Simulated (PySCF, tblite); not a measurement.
**C₄H₁₁Cl₅GaOSi−, a complex of two parts: infrared bands, NMR shifts, interaction energy, core binding energies and electronic excitations**

Wanted: the infrared bands, NMR shifts, interaction energy, core binding energies and electronic excitations for `CCC(Cl)CO[SiH3]` with `[Cl][Ga-]([Cl])([Cl])[Cl]`.

Programs: tblite 0.8.0 and PySCF 2.14.0. All values are calculated, for the isolated system unless a continuum is named. Atoms count from 0, parts from 1.

### 1 Starting point

23 atoms, charge -1, multiplicity 1; geometry: rigid parts in contact. Parts: 1 = atoms 0–17, `CCC(Cl)CO[SiH3]`, charge 0; 2 = atoms 18–22, `[Cl][Ga-]([Cl])([Cl])[Cl]`, charge -1.

### 2 Bringing the parts together with GFN1-xTB

The job: settings as JSON, then the geometry in Å.

```
{"job": {"kind": "dock", "xc": "GFN1-xTB", "basis": "xTB"}, "charge": -1, "multiplicity": 1, "parts": [{"atoms": "0-17", "charge": 0, "multiplicity": 1}, {"atoms": "18-22", "charge": -1, "multiplicity": 1}]}
C     -2.498594     0.174486    -0.546523
C     -1.113077    -0.449370    -0.401158
C     -0.504368    -0.182347     0.971022
Cl    -1.460917    -0.988865     2.245020
C      0.929483    -0.708708     1.082216
O      1.776658     0.003763     0.213551
Si     2.638957     0.866338    -0.831542
H     -2.897974    -0.033986    -1.538778
H     -3.180592    -0.236965     0.197934
H     -2.447163     1.255674    -0.411882
H     -1.171283    -1.529337    -0.567720
H     -0.444724    -0.027463    -1.158777
H     -0.513269     0.890786     1.187119
H      0.954379    -1.776319     0.827153
H      1.279782    -0.587035     2.115018
H      1.765121     1.818038    -1.488060
H      3.676100     1.555873    -0.094438
H      3.211480    -0.044564    -1.800156
Cl     0.387699    -3.805138    -0.174985
Ga     0.818667    -4.417677    -2.223859
Cl     0.873048    -2.658568    -3.513081
Cl    -0.735713    -5.781061    -2.920905
Cl     2.751862    -5.426889    -2.287391
```

Method: GFN1-xTB search for minima from random contacts, gas phase.

Started as:

```
$ OMP_NUM_THREADS=1 python cluster_run.py task.json out
```

One launch serves the whole session: the jobs run in the order shown.

Output:

```text
step      E/eV     max force
  0   -1202.87633    0.340
  1   -1202.87941    0.189
  2   -1202.88115    0.144
  3   -1202.88322    0.130
  4   -1202.88476    0.126
  5   -1202.88677    0.106
  6   -1202.88817    0.100
  7   -1202.88943    0.100
  8   -1202.89040    0.095
  9   -1202.89117    0.063
 10   -1202.89186    0.073
 11   -1202.89271    0.087
 12   -1202.89375    0.092
 13   -1202.89483    0.068
 14   -1202.89575    0.100
 15   -1202.89658    0.105
 16   -1202.89748    0.093
 17   -1202.89832    0.083
 18   -1202.89890    0.052
 19   -1202.89930    0.055
 20   -1202.89970    0.045
 21   -1202.90013    0.055
 22   -1202.90046    0.037
 23   -1202.90063    0.029
 24   -1202.90075    0.027
 25   -1202.90091    0.035
 26   -1202.90110    0.035
 27   -1202.90131    0.029
 28   -1202.90149    0.031
 29   -1202.90169    0.034
 30   -1202.90193    0.043
 31   -1202.90221    0.039
 32   -1202.90245    0.028
 33   -1202.90262    0.027
 34   -1202.90278    0.030
 35   -1202.90299    0.038
 36   -1202.90331    0.045
 37   -1202.90370    0.046
 38   -1202.90412    0.045
 39   -1202.90457    0.048
 40   -1202.90509    0.058
 41   -1202.90572    0.058
 42   -1202.90646    0.070
 43   -1202.90718    0.064
 44   -1202.90774    0.045
 45   -1202.90814    0.039
 46   -1202.90847    0.040
 47   -1202.90879    0.041
 48   -1202.90916    0.042
 49   -1202.90963    0.057
 50   -1202.91018    0.057
 51   -1202.91073    0.046
 52   -1202.91121    0.045
 53   -1202.91165    0.049
 54   -1202.91210    0.050
 55   -1202.91257    0.045
 56   -1202.91302    0.049
 57   -1202.91347    0.050
 58   -1202.91399    0.047
 59   -1202.91452    0.064
 60   -1202.91499    0.075
 61   -1202.91544    0.049
 62   -1202.91590    0.041
 63   -1202.91626    0.039
 64   -1202.91657    0.036
 65   -1202.91675    0.026
 66   -1202.91687    0.024
 67   -1202.91699    0.026
 68   -1202.91712    0.034
 69   -1202.91725    0.031
 70   -1202.91737    0.023
 71   -1202.91750    0.030
 72   -1202.91765    0.030
 73   -1202.91782    0.031
 74   -1202.91802    0.032
 75   -1202.91827    0.036
 76   -1202.91859    0.050
 77   -1202.91891    0.045
 78   -1202.91913    0.028
 79   -1202.91926    0.022
 80   -1202.91936    0.023
 81   -1202.91948    0.032
 82   -1202.91962    0.032
 83   -1202.91973    0.022
 84   -1202.91980    0.015
 85   -1202.91985    0.016
 86   -1202.91991    0.020
 87   -1202.91996    0.019
 88   -1202.92000    0.013

distinct minima (kcal/mol above the one taken): 0.00 -4.96 1.06 2.07
by PBE0-D3(BJ)/def2-SVP single points: 0.00 1.84 1.88 2.15
binding energy -6.077 kcal/mol
```

Step by step:

| step | energy from step 0 (eV) | largest force (eV/Å) |
| --- | --- | --- |
| 0 | 0.0000 | 0.3401 |
| 3 | -0.0069 | 0.1301 |
| 6 | -0.0118 | 0.0997 |
| 9 | -0.0148 | 0.0625 |
| 12 | -0.0174 | 0.0918 |
| 15 | -0.0203 | 0.1049 |
| 18 | -0.0226 | 0.0515 |
| 21 | -0.0238 | 0.0550 |
| 24 | -0.0244 | 0.0273 |
| 27 | -0.0250 | 0.0289 |
| 30 | -0.0256 | 0.0422 |
| 33 | -0.0263 | 0.0269 |
| 36 | -0.0270 | 0.0452 |
| 39 | -0.0282 | 0.0475 |
| 42 | -0.0301 | 0.0693 |
| 45 | -0.0318 | 0.0386 |
| 48 | -0.0328 | 0.0414 |
| 51 | -0.0344 | 0.0456 |
| 54 | -0.0358 | 0.0501 |
| 57 | -0.0371 | 0.0503 |
| 60 | -0.0387 | 0.0746 |
| 63 | -0.0399 | 0.0391 |
| 66 | -0.0405 | 0.0233 |
| 69 | -0.0409 | 0.0315 |
| 72 | -0.0413 | 0.0302 |
| 75 | -0.0419 | 0.0366 |
| 78 | -0.0428 | 0.0271 |
| 81 | -0.0431 | 0.0315 |
| 84 | -0.0435 | 0.0153 |
| 87 | -0.0436 | 0.0183 |
| 88 | -0.0437 | 0.0128 |

Distances of close pairs at the start and the end, largest changes first:

| bond | before (Å) | after (Å) | change (Å) |
| --- | --- | --- | --- |
| Cl18–Ga19 | 2.181 | 2.193 | +0.011 |
| Ga19–Cl22 | 2.182 | 2.174 | -0.007 |
| O5–Si6 | 1.606 | 1.599 | -0.007 |
| C2–Cl3 | 1.786 | 1.792 | +0.006 |
| Ga19–Cl21 | 2.182 | 2.176 | -0.006 |
| Si6–H16 | 1.447 | 1.451 | +0.004 |
| C4–O5 | 1.407 | 1.411 | +0.004 |
| C1–C2 | 1.525 | 1.521 | -0.003 |

Contacts between the parts in the structure taken on (a selection, picked against the atoms' radii; other short pairs can be missing):

| atoms | distance (Å) | kind (by distance and angle) | angle (°) |
| --- | --- | --- | --- |
| H13···Cl18 | 2.60 | weak hydrogen bond | 159 |

Minima and a leading contact of each: 0.00 kcal/mol, H13···Cl18 2.60 Å (weak hydrogen bond); -4.96 kcal/mol, Si6···Cl18 2.71 Å (tetrel bond); 1.06 kcal/mol, H12···Cl20 2.44 Å (weak hydrogen bond); 2.06 kcal/mol, H14···Cl21 2.70 Å (weak hydrogen bond).

### 3 Harmonic vibrations: GFN1-xTB

The job: settings as JSON, then the geometry in Å.

```
{"job": {"kind": "ir", "xc": "GFN1-xTB", "basis": "xTB"}, "charge": -1, "multiplicity": 1, "parts": [{"atoms": "0-17", "charge": 0, "multiplicity": 1}, {"atoms": "18-22", "charge": -1, "multiplicity": 1}]}
C     -2.435220     0.048831    -0.649265
C     -1.091689    -0.626730    -0.394788
C     -0.455747    -0.184980     0.914853
Cl    -1.408428    -0.788673     2.307142
C      0.977846    -0.702383     1.059374
O      1.837479     0.080135     0.259781
Si     2.678605     0.966210    -0.772424
H     -2.854390    -0.308782    -1.589686
H     -3.136843    -0.180243     0.154299
H     -2.317766     1.132494    -0.710531
H     -1.220683    -1.712151    -0.381114
H     -0.400271    -0.385642    -1.208807
H     -0.447943     0.908294     0.990933
H      1.036964    -1.751439     0.744583
H      1.294110    -0.626516     2.107254
H      1.796718     1.917887    -1.420025
H      3.688019     1.685687    -0.017922
H      3.300939     0.102525    -1.749409
Cl     0.223507    -4.095963    -0.029729
Ga     0.655607    -4.336966    -2.165974
Cl     0.596555    -2.378992    -3.124406
Cl    -0.851857    -5.632729    -3.051784
Cl     2.630050    -5.219206    -2.392573
```

With the program's defaults for keys left out, this is: GFN1-xTB harmonic vibrations, gas phase.

Output:

```text
mode    cm-1     km/mol
  1     -13.6      0.40
  2      -6.2      0.05
  3      10.3      0.10
  4      29.8      0.15
  5      38.2      0.24
  6      47.2      0.24
  7      51.9      0.83
  8      60.0      0.43
  9      77.2      2.47
 10     104.4      0.01
 11     106.7      0.05
 12     111.7      0.59
 13     134.8     38.08
 14     135.2     39.25
 15     139.0     38.90
 16     175.0      3.49
 17     191.4      6.01
 18     216.4      4.46
 19     250.0      7.67
 20     324.0      0.83
 21     325.3     38.74
 22     337.4    118.06
 23     348.1    171.63
 24     352.9    164.70
 25     384.8      2.07
 26     468.4      5.42
 27     632.8    157.51
 28     638.3    173.96
 29     707.6      5.25
 30     752.9      8.34
 31     844.0     37.11
 32     867.6    210.78
 33     874.2     44.76
 34     877.8    288.18
 35     890.5    425.11
 36     975.3     18.60
 37    1053.2      6.91
 38    1061.5      0.76
 39    1109.9      4.09
 40    1141.8      7.51
 41    1217.5     37.30
 42    1228.6      3.97
 43    1259.2    115.12
 44    1270.0     92.02
 45    1295.1    119.67
 46    1349.5     29.00
 47    1350.3      6.56
 48    1394.4      9.68
 49    1438.3     27.41
 50    1456.7      6.87
 51    1479.8      8.59
 52    1485.0      9.47
 53    2210.2    321.86
 54    2221.3    179.37
 55    2255.0    169.09
 56    2988.7     33.57
 57    2993.3     32.24
 58    3011.6      2.23
 59    3016.1      2.84
 60    3028.4     18.80
 61    3046.2      0.95
 62    3069.6     26.21
 63    3080.3     16.06
```

The strongest bands and the atoms that carry them:

| cm⁻¹ | km/mol | atoms |
| --- | --- | --- |
| 638 | 174.0 | H15 52 %, H16 27 % |
| 868 | 210.8 | H17 53 %, H15 19 %, H16 15 % |
| 878 | 288.2 | H15 42 %, H16 41 %, H17 10 % |
| 890 | 425.1 | H16 34 %, H15 34 %, H17 24 % |
| 2210 | 321.9 | H16 77 %, H15 19 % |
| 2221 | 179.4 | H15 78 %, H16 19 % |

Strongest bands of the parts alone (cm⁻¹, km/mol): part 1: 885 (379), 2226 (278), 2238 (291); part 2: 344 (170), 344 (170), 344 (170). Tight-binding stretches of bonds to Ge, As and heavier atoms can be hundreds of cm⁻¹ off.

On forming the cluster at 298.15 K and 1 atm (harmonic, kcal/mol): zero-point energy +0.27, all enthalpy terms beyond the electronic energy -0.01, −TΔS +13.04. 2 imaginary modes are left out of these sums, so they are rough.

### 4 Shielding tensors: PBE0/pcSseg-1

Settings changed since step 3:

```diff
@@ -1,2 +1,2 @@
-{"job": {"kind": "ir", "xc": "GFN1-xTB", "basis": "xTB"}, "charge": -1, "multiplicity": 1, "parts": [{"atoms": "0-17", "charge": 0, "multiplicity": 1}, {"atoms": "18-22", "charge": -1, "multiplicity": 1}]}
+{"job": {"kind": "nmr", "xc": "PBE0", "basis": "pcSseg-1"}, "charge": -1, "multiplicity": 1, "parts": [{"atoms": "0-17", "charge": 0, "multiplicity": 1}, {"atoms": "18-22", "charge": -1, "multiplicity": 1}]}
 C     -2.435220     0.048831    -0.649265
```

With the program's defaults for keys left out, this is: GIAO PBE0/pcSseg-1 NMR shielding, non-relativistic, gas phase.

Output:

```text
coarse grid: 98504 points
cycle   1  E = -4748.0114270171  dE =  3.067e-01  |g| = 1.310e+00  |ddm| = 4.376e+00
cycle   2  E = -4747.7922173753  dE =  2.192e-01  |g| = 1.760e+00  |ddm| = 2.176e+00
cycle   3  E = -4748.2337678345  dE = -4.416e-01  |g| = 1.895e-01  |ddm| = 1.445e+00
cycle   4  E = -4748.2398734302  dE = -6.106e-03  |g| = 8.140e-02  |ddm| = 2.147e-01
cycle   5  E = -4748.2407904073  dE = -9.170e-04  |g| = 1.970e-02  |ddm| = 6.704e-02
cycle   6  E = -4748.2408653971  dE = -7.499e-05  |g| = 3.078e-03  |ddm| = 2.047e-02
cycle   7  E = -4748.2408671033  dE = -1.706e-06  |g| = 1.273e-03  |ddm| = 3.732e-03
final grid: 199080 points
cycle   8  E = -4748.2409482220  dE =  4.742e-08  |g| = 1.573e-03  |ddm| = 3.188e-03
cycle   9  E = -4748.2409478815  dE =  3.404e-07  |g| = 2.070e-03  |ddm| = 3.078e-03
cycle  10  E = -4748.2409487839  dE = -9.023e-07  |g| = 2.016e-04  |ddm| = 1.702e-03
cycle  11  E = -4748.2409487884  dE = -4.570e-09  |g| = 1.933e-05  |ddm| = 1.236e-04
cycle  12  E = -4748.2409487885  dE = -8.004e-11  |g| = 5.540e-06  |ddm| = 2.069e-05
converged SCF energy = -4748.2409487885

GIAO shielding tensors (ppm)
atom      isotropic    diamagn.    paramagn.     s11        s22        s33       span
  0 C      171.514     248.015     -76.501    157.901    168.878    187.762     29.862
  1 C      152.427     250.240     -97.813    140.316    148.737    168.227     27.912
  2 C      115.159     250.230    -135.071     89.317    117.694    138.467     49.150
  3 Cl     839.048    1148.782    -309.735    673.140    775.703   1068.300    395.160
  4 C      111.482     244.788    -133.306     84.755     99.924    149.767     65.012
  5 O      335.363     403.067     -67.705    243.561    357.515    405.012    161.451
  6 Si     407.465     881.422    -473.956    361.299    376.265    484.832    123.534
  7 H       30.341      29.713       0.628     24.789     29.304     36.930     12.142
  8 H       30.218      30.431      -0.213     25.137     30.273     35.243     10.106
  9 H       31.167      31.620      -0.453     26.904     28.427     38.171     11.266
 10 H       29.074      33.881      -4.807     23.232     25.669     38.321     15.089
 11 H       29.083      35.225      -6.142     25.188     27.008     35.052      9.865
 12 H       28.357      33.912      -5.555     24.169     28.384     32.517      8.348
 13 H       25.806      30.818      -5.012     21.087     23.148     33.183     12.096
 14 H       27.611      30.463      -2.852     22.253     29.650     30.929      8.676
 15 H       26.800      32.147      -5.346     23.320     25.251     31.830      8.510
 16 H       26.861      29.945      -3.084     22.962     24.505     33.116     10.154
 17 H       26.566      30.485      -3.919     22.121     26.713     30.863      8.742
 18 Cl     897.581    1151.584    -254.003    839.222    856.603    996.919    157.698
 19 Ga    1440.037    2636.774   -1196.738   1418.948   1443.078   1458.083     39.135
 20 Cl     914.346    1151.967    -237.621    850.772    867.012   1025.253    174.482
 21 Cl     924.886    1146.594    -221.708    862.199    864.251   1048.209    186.009
 22 Cl     924.020    1146.945    -222.926    862.129    862.371   1047.559    185.430

== part 1 alone, relaxed ==
coarse grid: 15504 points
cycle   1  E = -983.2220657136  dE =  6.182e-01  |g| = 7.038e-01  |ddm| = 3.627e+00
cycle   2  E = -983.1020486917  dE =  1.200e-01  |g| = 1.073e+00  |ddm| = 1.455e+00
cycle   3  E = -983.3131088583  dE = -2.111e-01  |g| = 9.876e-02  |ddm| = 1.014e+00
cycle   4  E = -983.3148508348  dE = -1.742e-03  |g| = 3.920e-02  |ddm| = 1.238e-01
cycle   5  E = -983.3151957773  dE = -3.449e-04  |g| = 7.743e-03  |ddm| = 3.699e-02
cycle   6  E = -983.3152080777  dE = -1.230e-05  |g| = 2.439e-03  |ddm| = 8.528e-03
cycle   7  E = -983.3152093890  dE = -1.311e-06  |g| = 6.756e-04  |ddm| = 2.765e-03
final grid: 138808 points
cycle   8  E = -983.3670662928  dE = -3.997e-05  |g| = 1.107e-02  |ddm| = 2.753e-02
cycle   9  E = -983.3670458114  dE =  2.048e-05  |g| = 1.498e-02  |ddm| = 1.907e-02
cycle  10  E = -983.3670913790  dE = -4.557e-05  |g| = 1.495e-03  |ddm| = 1.172e-02
cycle  11  E = -983.3670917912  dE = -4.123e-07  |g| = 3.006e-04  |ddm| = 1.426e-03
cycle  12  E = -983.3670918092  dE = -1.793e-08  |g| = 7.652e-05  |ddm| = 3.021e-04
cycle  13  E = -983.3670918103  dE = -1.089e-09  |g| = 3.167e-05  |ddm| = 1.087e-04
cycle  14  E = -983.3670918105  dE = -2.271e-10  |g| = 4.969e-06  |ddm| = 2.893e-05
converged SCF energy = -983.3670918105

GIAO shielding tensors (ppm)
atom      isotropic    diamagn.    paramagn.     s11        s22        s33       span
  0 C      172.205     245.692     -73.488    159.605    169.940    187.068     27.463
  1 C      153.274     248.687     -95.414    139.240    151.377    169.205     29.965
  2 C      118.733     248.804    -130.071     90.562    121.962    143.676     53.113
  3 Cl     840.291    1147.389    -307.098    681.476    769.400   1069.996    388.520
  4 C      111.323     242.211    -130.888     81.539    100.558    151.872     70.333
  5 O      334.122     402.461     -68.338    243.458    357.427    401.483    158.025
  6 Si     402.263     880.308    -478.045    360.005    368.116    478.667    118.662
  7 H       30.387      28.165       2.222     25.620     27.424     38.117     12.497
  8 H       29.868      28.817       1.051     24.246     30.747     34.611     10.365
  9 H       30.824      29.688       1.136     26.566     28.573     37.333     10.767
 10 H       30.457      31.789      -1.333     26.743     29.434     35.193      8.450
 11 H       29.471      33.656      -4.185     23.331     30.174     34.908     11.577
 12 H       28.161      32.296      -4.135     24.695     27.389     32.400      7.705
 13 H       27.651      29.395      -1.744     23.219     28.960     30.775      7.556
 14 H       27.175      28.568      -1.392     21.275     29.567     30.684      9.409
 15 H       26.702      30.975      -4.273     22.712     25.933     31.461      8.749
 16 H       26.708      28.899      -2.191     23.082     24.680     32.362      9.280
 17 H       26.726      29.496      -2.770     23.306     24.641     32.231      8.925

== part 2 alone, relaxed ==
coarse grid: 32680 points
cycle   1  E = -3764.7331276416  dE = -3.416e-01  |g| = 1.101e+00  |ddm| = 2.414e+00
cycle   2  E = -3764.6381896483  dE =  9.494e-02  |g| = 1.382e+00  |ddm| = 1.552e+00
cycle   3  E = -3764.8647431077  dE = -2.266e-01  |g| = 1.004e-01  |ddm| = 9.687e-01
cycle   4  E = -3764.8667822329  dE = -2.039e-03  |g| = 3.641e-02  |ddm| = 1.397e-01
cycle   5  E = -3764.8671136737  dE = -3.314e-04  |g| = 2.905e-03  |ddm| = 3.868e-02
cycle   6  E = -3764.8671153237  dE = -1.650e-06  |g| = 1.676e-03  |ddm| = 4.616e-03
final grid: 60280 points
cycle   7  E = -3764.8671299747  dE =  7.275e-08  |g| = 1.732e-03  |ddm| = 3.450e-03
cycle   8  E = -3764.8671296329  dE =  3.417e-07  |g| = 2.115e-03  |ddm| = 3.751e-03
cycle   9  E = -3764.8671306795  dE = -1.047e-06  |g| = 4.039e-04  |ddm| = 2.102e-03
cycle  10  E = -3764.8671306923  dE = -1.279e-08  |g| = 1.653e-05  |ddm| = 1.688e-04
cycle  11  E = -3764.8671306923  dE = -6.003e-11  |g| = 6.717e-07  |ddm| = 1.691e-05
converged SCF energy = -3764.8671306923

GIAO shielding tensors (ppm)
atom      isotropic    diamagn.    paramagn.     s11        s22        s33       span
  0 Cl     927.279    1148.752    -221.473    864.858    865.103   1051.875    187.017
  1 Ga    1440.379    2636.148   -1195.769   1440.115   1440.372   1440.649      0.533
  2 Cl     927.222    1148.752    -221.530    864.766    865.025   1051.875    187.109
  3 Cl     927.232    1148.751    -221.519    864.739    865.010   1051.948    187.209
  4 Cl     927.122    1148.753    -221.631    864.649    864.891   1051.826    187.177
```

Run time: 10 min. Hardware: 1 thread of Intel Xeon at 2.50GHz, shared host; peak memory 1.9 GiB.

No reference compound was run at this level, so shieldings alone are listed.

| atoms | environment | σ (ppm) |
| --- | --- | --- |
| C4 | carbon bonded to C, O, 2 H | 111.5 |
| C2 | carbon bonded to 2 C, Cl, H | 115.2 |
| C1 | carbon bonded to 2 C, 2 H | 152.4 |
| C0 | carbon bonded to C, 3 H | 171.5 |
| H13 | hydrogen on a carbon bonded to C, O | 25.81 |
| H17 | hydrogen on a silicon bonded to O | 26.57 |
| H15 | hydrogen on a silicon bonded to O | 26.80 |
| H16 | hydrogen on a silicon bonded to O | 26.86 |
| H14 | hydrogen on a carbon bonded to C, O | 27.61 |
| H12 | hydrogen on a carbon bonded to 2 C, Cl | 28.36 |
| H10 | hydrogen on a carbon bonded to 2 C | 29.07 |
| H11 | hydrogen on a carbon bonded to 2 C | 29.08 |
| H8 | hydrogen on a carbon bonded to C | 30.22 |
| H7 | hydrogen on a carbon bonded to C | 30.34 |
| H9 | hydrogen on a carbon bonded to C | 31.17 |
| Cl3 | chlorine bonded to C | 839 |
| Cl18 | chlorine bonded to Ga | 898 |
| Cl20 | chlorine bonded to Ga | 914 |
| Cl22 | chlorine bonded to Ga | 924 |
| Cl21 | chlorine bonded to Ga | 925 |
| O5 | oxygen bonded to C, Si | 335.4 |
| Si6 | silicon bonded to O, 3 H | 407.5 |
| Ga19 | Ga bonded to 4 Cl | 1440 |

Charges from the same density, by scheme (e):

| atoms | Mulliken | IAO | Hirshfeld | ESP fit |
| --- | --- | --- | --- | --- |
| C0 | -0.26 | -0.42 | -0.13 | -0.54 |
| C1 | -0.25 | -0.25 | -0.08 | 0.21 |
| C2 | -0.32 | -0.09 | 0.01 | -0.33 |
| Cl3 | -0.16 | -0.14 | -0.07 | -0.16 |
| C4 | 0.25 | -0.03 | 0.01 | 0.17 |
| O5 | -0.70 | -0.66 | -0.22 | -0.40 |
| Si6 | 0.76 | 0.91 | 0.37 | 0.63 |
| Cl18 | -0.50 | -0.41 | -0.25 | -0.36 |
| Ga19 | 1.05 | 0.66 | 0.31 | 0.50 |
| Cl20 | -0.51 | -0.41 | -0.28 | -0.38 |
| Cl21 | -0.50 | -0.41 | -0.31 | -0.36 |
| Cl22 | -0.50 | -0.41 | -0.31 | -0.36 |

Mayer bond orders: C0–C1 1.07, C1–C2 0.98, C2–Cl3 0.98, C2–C4 0.98, C4–O5 0.79, O5–Si6 0.99, Cl18–Ga19 0.73, Ga19–Cl20 0.75, Ga19–Cl21 0.79, Ga19–Cl22 0.79.

Against the parts alone, each relaxed by itself:

| atom | σ alone (ppm) | σ in the cluster | shift on binding (ppm) |
| --- | --- | --- | --- |
| Cl18 | 927.28 | 897.58 | +29.70 |
| Cl20 | 927.22 | 914.35 | +12.88 |
| Si6 | 402.26 | 407.47 | -5.20 |
| C2 | 118.73 | 115.16 | +3.57 |
| Cl22 | 927.12 | 924.02 | +3.10 |
| H13 | 27.65 | 25.81 | +1.85 |
| H10 | 30.46 | 29.07 | +1.38 |
| H14 | 27.18 | 27.61 | -0.44 |
| H11 | 29.47 | 29.08 | +0.39 |

(Continued in part 2 of 4.)
